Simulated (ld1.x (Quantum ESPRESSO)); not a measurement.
# Potentials for H that differ in a few settings

One potential is built and tested. Then a few of its settings are changed, to learn what that costs or gains.

Program: ld1.x (Quantum ESPRESSO) 7.5. Reference atom: PBE, scalar-relativistic, spherical and spin-unpolarised. All values are calculated.

2 further runs of the same task are left out: 2 set aside as unsound or not needed.

**1. The atom and the settings**

The settings as typed:

```
element                 : hydrogen (H, Z = 1)
type                    : PAW
frozen core             : none
valence charge          : 1
reference configuration : 1s1
partial waves           : 1s (bound): rcut 0.85, rcutus 1.00 bohr; 1s channel at 0.2 Ry: rcut 0.85, rcutus 1.00 bohr; 2p channel at -0.15 Ry: rcut 1.00, rcutus 1.15 bohr
local potential         : all-electron potential smoothed inside 0.78 bohr (lloc = -1)
core correction         : not asked for
augmentation charge     : PSQ, radius 0.65 bohr
```

An earlier all-electron run gives the scale for the radii.

All-electron outer shells of the reference configuration (PBE, scalar-relativistic, ld1.x):

```csv
shell,level (eV),outermost node (bohr),outermost maximum (bohr)
1s,-6.49,–,1.03
```

**2. Generation of the first potential**

H.in

```
 &input
   title='H', zed=1., rel=1, dft='PBE', iswitch=3,
   config='1s1 2p-2',
   nld=2, rlderiv=1.25, eminld=-2.0, emaxld=5.0, deld=0.02
 /
 &inputp
   pseudotype=3, lpaw=.true., tm=.true., lloc=-1, rcloc=0.78,
   nlcc=.false.,
   which_augfun='PSQ', rmatch_augfun=0.65,
   file_pseudopw='H.UPF', file_wfcaegen='ae.wfc', file_wfcncgen='nc.wfc', file_beta='beta', file_chi='chi', file_wfcusgen='us.wfc'
 /
3
1S  1  0   1.00   0.00  0.85  1.00  0.0
1S  1  0   0.00   0.20  0.85  1.00  0.0
2P  2  1  -2.00  -0.15  1.00  1.15  0.0
 &test
   configts(1)='1s1'
 /
```

The run is started by

```sh
$ ld1.x < H.in > H.out
```

Output in H.out (without the banner and most projector matrices):

```text
     Program LD1 v.7.5

     !!!!!!!!!!!!!!!!!!! WARNING !!!!!!!!!!!!!!!!!!!!!!!
     Message from routine ld1_readin:
     US requires at least two energies per channel 2P
     !!!!!!!!!!!!!!!!!!!!!!!!!!!!!!!!!!!!!!!!!!!!!!!!!!!
     --------------------------- All-electron run ----------------------------

     H
     scalar relativistic calculation

     atomic number is  1.00
     dft =PBE   lsd =0 sic =0 latt =0  beta=0.20 tr2=1.0E-14
     Exchange-correlation= PBE
                           (   1   4   3   4   0   0   0)
     mesh = 929 r(mesh) =  99.48432 a.u. xmin = -7.00 dx = 0.01250
     1 Ry =  13.60569312 eV, c = 137.03599908

     n l     nl                  e(Ry)          e(Ha)          e(eV)
     1 0     1S 1( 1.00)        -0.4772        -0.2386        -6.4927

     final scf error:  1.6E-15 reached in  21 iterations

     Etot =      -0.917879 Ry,      -0.458940 Ha,     -12.488386 eV

     Ekin =       0.894520 Ry,       0.447260 Ha,      12.170568 eV
     Encl =      -1.889285 Ry,      -0.944642 Ha,     -25.705025 eV
     Eh   =       0.579625 Ry,       0.289813 Ha,       7.886206 eV
     Exc  =      -0.502741 Ry,      -0.251370 Ha,      -6.840135 eV

     normalization and overlap integrals

     s(1S/1S) =  1.000000  <r> =   1.6358  <r2> =    3.6635  r(max) =   1.0253

     ------------------------ End of All-electron run ------------------------

     --------------------- Generating PAW atomic setup --------------------

      Generating local potential from pseudized AE potential:
      Matching radius rcloc =   0.7800

      Local pseudo, rcloc= 0.779 Estimated cut-off energy=    37.61 Ry

      Computing core charge for PAW:
      Integrated core pseudo-charge :   0.00
      Wfc-us  1S rcutus= 1.000  Estimated cut-off energy=    44.32 Ry
      Wfc-us  1S rcutus= 1.000  Estimated cut-off energy=    46.07 Ry
      Wfc-us  2P rcutus= 1.162  Estimated cut-off energy=    50.49 Ry

     Required augmentation: PSQ   radius:    0.650000

     Q pseudized with Bessel functions
     Expected ecutrho=     707.0560 due to l1=  0   l2=  1

     Estimated PAW energy =   -0.917880 Ryd

     The PAW screened D coefficients
    -0.12539    -0.11969     0.00000
    -0.11969    -0.11369     0.00000
     0.00000     0.00000    -0.00445

     The PAW descreened D coefficients (US)
    -0.08637    -0.07943     0.00000
    -0.07943    -0.07266     0.00000
     0.00000     0.00000    -0.04253

     ------------------- End of pseudopotential generation -------------------

     [... the all-electron block is printed once more ...]


     Computing logarithmic derivative in   1.24454
     Computing logarithmic derivative in   1.24454
     Computing the partial wave expansion
     R is outside the sphere for l=    0 j= 0.00
     R is outside the sphere for l=    0 j= 0.00
     R is outside the sphere for l=    1 j= 0.00

     ---------------------- Testing the pseudopotential ----------------------

     H
     scalar relativistic calculation

     atomic number is  1.00   valence charge is  1.00
     dft = SLA  PW   PBX  PBC   lsd =0 sic =0 latt =0  beta=0.20 tr2=1.0E-14
     mesh = 929 r(mesh) =  99.48432 xmin = -7.00 dx = 0.01250

     n l     nl             e AE (Ry)        e PS (Ry)    De AE-PS (Ry)
     1 0     1S   1( 1.00)       -0.47721       -0.47721        0.00000

     eps = 1.0E-15  iter =  3

     Etot =      -0.917879 Ry,      -0.458940 Ha,     -12.488386 eV
     Etotps =    -0.917884 Ry,      -0.458942 Ha,     -12.488444 eV

     Ekin =       0.894517 Ry,       0.447258 Ha,      12.170520 eV
     Encl =      -1.889285 Ry,      -0.944643 Ha,     -25.705038 eV
     Ehrt =       0.579626 Ry,       0.289813 Ha,       7.886213 eV
     Ecxc =      -0.502741 Ry,      -0.251370 Ha,      -6.840138 eV

     ---------------------- End of pseudopotential test ----------------------
```

It took 1.6 s on 1 thread, shared host. (Generation and the later configuration tests together.)

Partial waves on a coarse radial grid (AE all-electron, PS pseudo):

```
r (bohr)   1s AE   1s PS
   0.057  0.1033  0.0810
   0.115  0.1965  0.1618
   0.172  0.2773  0.2382
   0.230  0.3495  0.3115
   0.288  0.4125  0.3792
   0.345  0.4663  0.4395
   0.402  0.5128  0.4929
   0.460  0.5533  0.5399
   0.518  0.5877  0.5797
   0.575  0.6160  0.6121
   0.632  0.6395  0.6382
   0.690  0.6589  0.6590
   0.747  0.6740  0.6746
   0.805  0.6858  0.6864
   0.862  0.6942  0.6945
   0.920  0.6999  0.6999
   0.977  0.7029  0.7029
   1.035  0.7037  0.7037
   1.092  0.7024  0.7024
   1.150  0.6993  0.6993
   1.208  0.6946  0.6946
   1.265  0.6886  0.6886
   1.322  0.6814  0.6814
   1.380  0.6730  0.6730
   1.438  0.6637  0.6637
   1.495  0.6537  0.6537
```

**3. Configuration tests**

H.test.in

```
 &input
   title='H', zed=1., rel=1, dft='PBE', iswitch=2,
   config='1s1 2p-2'
 /
 &test
   file_pseudo='H.UPF', nconf=2,
   configts(1)='1s1',
   configts(2)='1s0.5'
 /
```

The run is started by

```sh
$ ld1.x < H.test.in > H.test.out
```

H.test.out, the pseudopotential blocks, shortened:

```text
     ---------------------- Testing the pseudopotential ----------------------

     H
     scalar relativistic calculation

     atomic number is  1.00   valence charge is  1.00
     dft =SLA  PW   PBX  PBC   lsd =0 sic =0 latt =0  beta=0.20 tr2=1.0E-14
     mesh = 929 r(mesh) =  99.48432 xmin = -7.00 dx = 0.01250

     n l     nl             e AE (Ry)        e PS (Ry)    De AE-PS (Ry)
     1 0     1S   1( 1.00)       -0.47721       -0.47721        0.00000

     eps = 1.0E-15  iter =  3

     Etot =      -0.917879 Ry,      -0.458940 Ha,     -12.488386 eV
     Etotps =    -0.917884 Ry,      -0.458942 Ha,     -12.488444 eV

     Ekin =       0.894517 Ry,       0.447258 Ha,      12.170520 eV
     Encl =      -1.889285 Ry,      -0.944643 Ha,     -25.705038 eV
     Ehrt =       0.579626 Ry,       0.289813 Ha,       7.886213 eV
     Ecxc =      -0.502741 Ry,      -0.251370 Ha,      -6.840138 eV

     ---------------------- End of pseudopotential test ----------------------

     ---------------------- Testing the pseudopotential ----------------------

     H
     [...]
     n l     nl             e AE (Ry)        e PS (Ry)    De AE-PS (Ry)
     1 0     1S   1( 0.50)       -0.93203       -0.93203        0.00000

     eps = 1.2E-15  iter =  6

     Etot =      -0.567897 Ry,      -0.283948 Ha,      -7.726632 eV
     Etotps =    -0.567900 Ry,      -0.283950 Ha,      -7.726676 eV
     dEtot_ae =       0.349982 Ry
     dEtot_ps =       0.349984 Ry,   Delta E=      -0.000001 Ry

     [...]
     ---------------------- End of pseudopotential test ----------------------
```

The tests as a table, with energies relative to 1s1.

| valence configuration | charge | ΔE all-electron (eV) | error AE − PS (meV) |
| --- | --- | --- | --- |
| 1s0.5 | +0.5 | 4.762 | 0.0 |

**4. Logarithmic derivatives**

Taken from the files of the generation run. The phase is arctan(r·u′/u) with u = r·R, unwrapped, with energies in Ry. A pole is an energy at which the radial function vanishes at the test radius. The pseudo phase is shifted by a multiple of π to meet the all-electron one at the reference energy. Levels narrower than the energy grid can be missing from the poles. The last column is the largest difference on the grid between −1 and +1 Ry.

```tsv
channel	radius (bohr)	reference (Ry)	poles AE	poles PS	window around the reference with phases within 0.05 rad (Ry)	largest difference near zero (rad)
s	1.25	-0.48	2.80	2.80	the whole range	0.000
p	1.25	-0.15	none	none	the whole range	0.000
```

Phases (rad) along the scan:

```
E (Ry)    p AE    p PS    s AE    s PS
 -2.00   1.141   1.141   0.794   0.794
 -1.52   1.114   1.114   0.615   0.614
 -1.04   1.082   1.082   0.327   0.327
 -0.56   1.043   1.043  -0.103  -0.103
 -0.08   0.996   0.996  -0.583  -0.583
  0.40   0.938   0.938  -0.950  -0.950
  0.88   0.865   0.865  -1.183  -1.183
  1.36   0.769   0.770  -1.333  -1.333
  1.84   0.643   0.645  -1.436  -1.436
  2.32   0.475   0.480  -1.512  -1.512
  2.80   0.255   0.264  -1.571  -1.571
  3.28  -0.017  -0.001  -1.620  -1.620
  3.76  -0.312  -0.288  -1.663  -1.663
  4.24  -0.584  -0.556  -1.703  -1.703
  4.72  -0.805  -0.776  -1.741  -1.741
```

**5. Plane-wave convergence, by spherical Bessel functions**

A separate test, outside the generator: the pseudo-atom's Hamiltonian at the reference potential is diagonalised in spherical Bessel functions j_l(qr) that vanish at 20 bohr, with q² up to the cutoff.

All-electron valence levels (Ry): 1s -0.4772. The lowest levels of each channel (Ry) by cutoff; the last column sums, over occupied levels, occupation times the distance from the level at 400 Ry. A positive value at high cutoff is not a bound level.

```
cutoff (Ry)     s #1    p #1    d #1    f #1  Σ f·Δε (mRy)
          8  -0.4293  0.0294  0.0773  0.1194          47.9
         10  -0.4429  0.0294  0.0773  0.1194          34.3
         12  -0.4531  0.0294  0.0773  0.1194          24.1
         15  -0.4607  0.0294  0.0773  0.1194          16.6
         18  -0.4682  0.0294  0.0773  0.1194           9.0
         25  -0.4736  0.0294  0.0773  0.1194           3.7
         30  -0.4755  0.0294  0.0773  0.1194           1.7
         35  -0.4765  0.0294  0.0773  0.1194           0.7
         40  -0.4769  0.0294  0.0773  0.1194           0.3
         45  -0.4771  0.0294  0.0773  0.1194           0.1
        400  -0.4772  0.0294  0.0773  0.1194           0.0
```

The sum stays within 10 mRy from 18 Ry and within 1 mRy from 35 Ry. The sum leaves out empty levels, which can need more. Ghost test: no level below the all-electron spectrum of its channel (s, p, d, f tested).

**6. Variant: waves 2p channel at 3.61 Ry: rcut 1.00, rcutus 1.15 bohr; local potential all-electron …**

In full, the change is: waves 2p channel at 3.61 Ry: rcut 1.00, rcutus 1.15 bohr; local potential all-electron potential smoothed inside 0.90 bohr (lloc = -1).

H.in, as its differences from that of step 2:

```diff
@@ -6,3 +6,3 @@
  &inputp
-   pseudotype=3, lpaw=.true., tm=.true., lloc=-1, rcloc=0.78,
+   pseudotype=3, lpaw=.true., tm=.true., lloc=-1, rcloc=0.90,
    nlcc=.false.,
@@ -14,3 +14,3 @@
 1S  1  0   0.00   0.20  0.85  1.00  0.0
-2P  2  1  -2.00  -0.15  1.00  1.15  0.0
+2P  2  1  -2.00   3.61  1.00  1.15  0.0
  &test
```

The run is started by

```sh
$ ld1.x < H.in > H.out
```

Output in H.out (without the banner and most projector matrices):

```text
     Program LD1 v.7.5

     !!!!!!!!!!!!!!!!!!! WARNING !!!!!!!!!!!!!!!!!!!!!!!
     Message from routine ld1_readin:
     US requires at least two energies per channel 2P
     !!!!!!!!!!!!!!!!!!!!!!!!!!!!!!!!!!!!!!!!!!!!!!!!!!!
     [... all-electron run as in step 2 ...]


     --------------------- Generating PAW atomic setup --------------------

      Generating local potential from pseudized AE potential:
      Matching radius rcloc =   0.9000

      Local pseudo, rcloc= 0.905 Estimated cut-off energy=    27.96 Ry

      Computing core charge for PAW:
      Integrated core pseudo-charge :   0.00
      Wfc-us  1S rcutus= 1.000  Estimated cut-off energy=    44.32 Ry
      Wfc-us  1S rcutus= 1.000  Estimated cut-off energy=    46.07 Ry
      Wfc-us  2P rcutus= 1.162  Estimated cut-off energy=    55.18 Ry

     Required augmentation: PSQ   radius:    0.650000

     Q pseudized with Bessel functions
     Expected ecutrho=     864.9803 due to l1=  1   l2=  1

     Estimated PAW energy =   -0.917880 Ryd

     The PAW screened D coefficients
    -0.15840    -0.15154     0.00000
    -0.15154    -0.14442     0.00000
     0.00000     0.00000    -0.01656

     The PAW descreened D coefficients (US)
    -0.12349    -0.11562     0.00000
    -0.11562    -0.10786     0.00000
     0.00000     0.00000    -0.01672

     ------------------- End of pseudopotential generation -------------------

     [... all-electron run as in step 2 ...]


     Computing logarithmic derivative in   1.24454
     Computing logarithmic derivative in   1.24454
     Computing the partial wave expansion
     R is outside the sphere for l=    0 j= 0.00
     R is outside the sphere for l=    0 j= 0.00
     R is outside the sphere for l=    1 j= 0.00

     ---------------------- Testing the pseudopotential ----------------------

     H
     scalar relativistic calculation

     atomic number is  1.00   valence charge is  1.00
     dft = SLA  PW   PBX  PBC   lsd =0 sic =0 latt =0  beta=0.20 tr2=1.0E-14
     mesh = 929 r(mesh) =  99.48432 xmin = -7.00 dx = 0.01250

     n l     nl             e AE (Ry)        e PS (Ry)    De AE-PS (Ry)
     1 0     1S   1( 1.00)       -0.47721       -0.47721        0.00000

     eps = 1.0E-15  iter =  3

     Etot =      -0.917879 Ry,      -0.458940 Ha,     -12.488386 eV
     Etotps =    -0.917884 Ry,      -0.458942 Ha,     -12.488444 eV

     Ekin =       0.894517 Ry,       0.447258 Ha,      12.170520 eV
     Encl =      -1.889285 Ry,      -0.944643 Ha,     -25.705038 eV
     Ehrt =       0.579626 Ry,       0.289813 Ha,       7.886213 eV
     Ecxc =      -0.502741 Ry,      -0.251370 Ha,      -6.840138 eV

     ---------------------- End of pseudopotential test ----------------------
```

It took 1.7 s on 1 thread, shared host. This counts the later configuration tests of the new file too.

The test run was repeated on this file; only its results are given.

The tests as a table, with energies relative to 1s1.

```tsv
valence configuration	charge	ΔE all-electron (eV)	error AE − PS (meV)
1s0.5	+0.5	4.762	0.0
```

Against the first potential, the loose cutoff stays at 18 Ry, the largest test error stays at 0.0 meV and there is no bound ghost.

**7. Results**

Cutoffs, loose and tight: the cutoffs (Ry, on a coarse ladder) from which the occupation-weighted sum of valence levels, in a spherical-Bessel basis at the reference potential, stays within 10 and 1 mRy of its value at 400 Ry; empty and scattering waves don't count. The number of plane waves in a given cell goes as the cutoff to the power 3/2; it is given for the loose cutoff, relative to the first potential. Test errors are all-electron less pseudo. The phase difference is the largest within 1 Ry of zero, over the channels with partial waves.

```csv
change,outcome,"cutoff, loose","cutoff, tight","plane waves, relative",bound ghosts,largest test error (meV),phase difference near zero (rad),lowest overlap eigenvalue (Bessel basis)
first potential,generated,18 Ry,35 Ry,1.00,none,0.0,0.000,0.658
"waves 2p channel at 3.61 Ry: rcut 1.00, rcutus 1.15 bohr; local potential all-electron potential smoothed inside 0.90 bohr (lloc = -1)",generated,18 Ry,35 Ry,1.00,none,0.0,0.000,0.986
```

**Reading.** 

The first potential by itself. The worst unpolarised test, 1s0.5, is off by 0.0 meV on 4.8 eV; by total energies transferability rates as very good. By its cutoff, 18 Ry for the looser tolerance, it is soft on the atom at that tolerance. No bound ghost shows below the valence levels.
